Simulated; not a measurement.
# BClF2 (SMILES FB(F)Cl) at BHLYP/aug-cc-pVDZ

Aim: the vertical ionisation energy of BClF2 at BHLYP/aug-cc-pVDZ, from 2 runs. 

The calculation is run with an electronic-structure code.

57 further runs of the same task are left out: 57 set aside as unsound or not needed.

## Step 1: The system as given

The species is BClF2 (4 atoms), meant as a singlet with charge 0. SMILES: `FB(F)Cl`. The shape is that of a PBE0-D4/def2-TZVP optimisation.

Bond lengths: F1–B2 1.310 Å, B2–F3 1.310 Å, B2–Cl4 1.740 Å. Angles: F1–B2–F3 119.0°, F1–B2–Cl4 120.5°, F3–B2–Cl4 120.5°.

## Step 2: A single-point energy at BHLYP/aug-cc-pVDZ

The input, in.yaml:

```yaml
crystal:
  periodic: [false, false, false]
  atoms:
    - {symbol: F, position_ang: [-0.173700, -1.254300, -0.546300]}
    - {symbol: B, position_ang: [-0.067100, -0.041300, -0.062000]}
    - {symbol: F, position_ang: [-1.011600, 0.830100, -0.317700]}
    - {symbol: Cl, position_ang: [1.307900, 0.405300, 0.905700]}
basis:
  gaussian:
    orbitals: aug-cc-pVDZ
hamiltonian:
  xc: {name: BHLYP}
accuracy: high
output: {orbitals: {seedname: orbitals}}
```

Launch:

```
$ dft run in.yaml --threads 1 --pin off --max-ram 3480MiB --events-out events.jsonl --progress --plain --runs-dir runs
```

Standard output:

```text
Warning: RAYON_NUM_THREADS=1 ignored (pool sized by the plan → 1); use --threads N
Functional definition: BHLYP
  name "BHLYP"
  parameter a = 0.5
  exchange = (1 - a)*b88_x + a*exact_x
  correlation = lyp_c
1877 factors; integrals over basis functions are off by at most 2.9e-9 eV
mean field evaluation 1: about -18633.4213 eV, gradient 3.6e1 eV
mean field evaluation 2: about -18633.2110 eV, gradient 4.0e1 eV
mean field evaluation 4: about -18635.3944 eV, gradient 1.5e0 eV
mean field evaluation 8: about -18635.6191 eV, gradient 4.8e-2 eV
mean field evaluation 16: about -18635.6192 eV, gradient 8.9e-6 eV
mean field -18635.61920433 eV, -684.8463740827 hartree, gradient 1.1e-8 eV, S^2 0.000000; 0 other end points of the search recorded, 0 dependent functions left out
reference -18635.61923036 eV, -684.8463750395 hartree; 20, 20 occupied and 76, 76 virtual orbitals, 1877 factors
Total energy: -18635.61923036 eV, -684.8463750395 hartree
```

Run time: 7.5 s. Hardware: 1 thread of Arm Neoverse V1, shared host; peak memory 0.29 GiB.

## Step 3: The doublet cation

The input, input.yaml:

```yaml
crystal:
  periodic: [false, false, false]
  atoms:
    - {symbol: F, position_ang: [-0.173700, -1.254300, -0.546300]}
    - {symbol: B, position_ang: [-0.067100, -0.041300, -0.062000]}
    - {symbol: F, position_ang: [-1.011600, 0.830100, -0.317700]}
    - {symbol: Cl, position_ang: [1.307900, 0.405300, 0.905700]}
basis:
  gaussian:
    orbitals: aug-cc-pVDZ
total_charge: 1
magnetization:
  spin_polarized: true
  initial_magnetization: 1
hamiltonian:
  xc: {name: BHLYP}
accuracy: high
output: {orbitals: {seedname: orbitals}}
```

Launch:

```
$ dft run input.yaml --threads 1 --pin off --max-ram 3480MiB --events-out events.jsonl --progress --plain --runs-dir runs
```

Standard output:

```text
Warning: RAYON_NUM_THREADS=1 ignored (pool sized by the plan → 1); use --threads N
[... 5 set-up lines as earlier in the session ...]
1878 factors; integrals over basis functions are off by at most 2.9e-9 eV
mean field evaluation 1: about -18614.3763 eV, gradient 5.0e1 eV
mean field evaluation 2: about -18595.5268 eV, gradient 8.5e1 eV
mean field evaluation 4: about -18622.4704 eV, gradient 2.8e0 eV
mean field evaluation 8: about -18622.7481 eV, gradient 2.2e-1 eV
mean field evaluation 16: about -18622.7487 eV, gradient 1.6e-3 eV
mean field evaluation 32: about -18622.7487 eV, gradient 4.6e-6 eV
mean field -18622.74874985 eV, -684.3733936044 hartree, gradient 5.8e-8 eV, S^2 0.754121; 2 other end points of the search recorded, 0 dependent functions left out
reference -18622.74877983 eV, -684.3733947063 hartree; 20, 19 occupied and 76, 77 virtual orbitals, 1878 factors
Total energy: -18622.74877983 eV, -684.3733947063 hartree
```

It took 28 s on 1 thread of Arm Neoverse V1, shared host; peak memory 0.42 GiB.

## Step 4: What came out

Level: BHLYP/aug-cc-pVDZ.

| quantity | value |
| --- | --- |
| singlet BClF2: total energy | -684.84638 Eh |
| singlet BClF2: HOMO energy | -11.32 eV |
| singlet BClF2: LUMO energy | 0.20 eV |
| singlet BClF2: HOMO–LUMO gap | 11.52 eV |
| doublet cation: total energy | -684.37339 Eh |
| doublet cation: HOMO energy (highest over α and β) | -20.72 eV |
| doublet cation: LUMO energy (lowest over α and β) | -14.48 eV |
| doublet cation: ⟨S²⟩ | 0.754 |
| vertical ionisation energy (to the doublet cation) | 12.870 eV |

What this shows: The vertical ionisation energy comes to 12.87 eV (1242 kJ/mol). The negative HOMO energy of the first species, 11.32 eV, lies 1.55 eV below that difference.
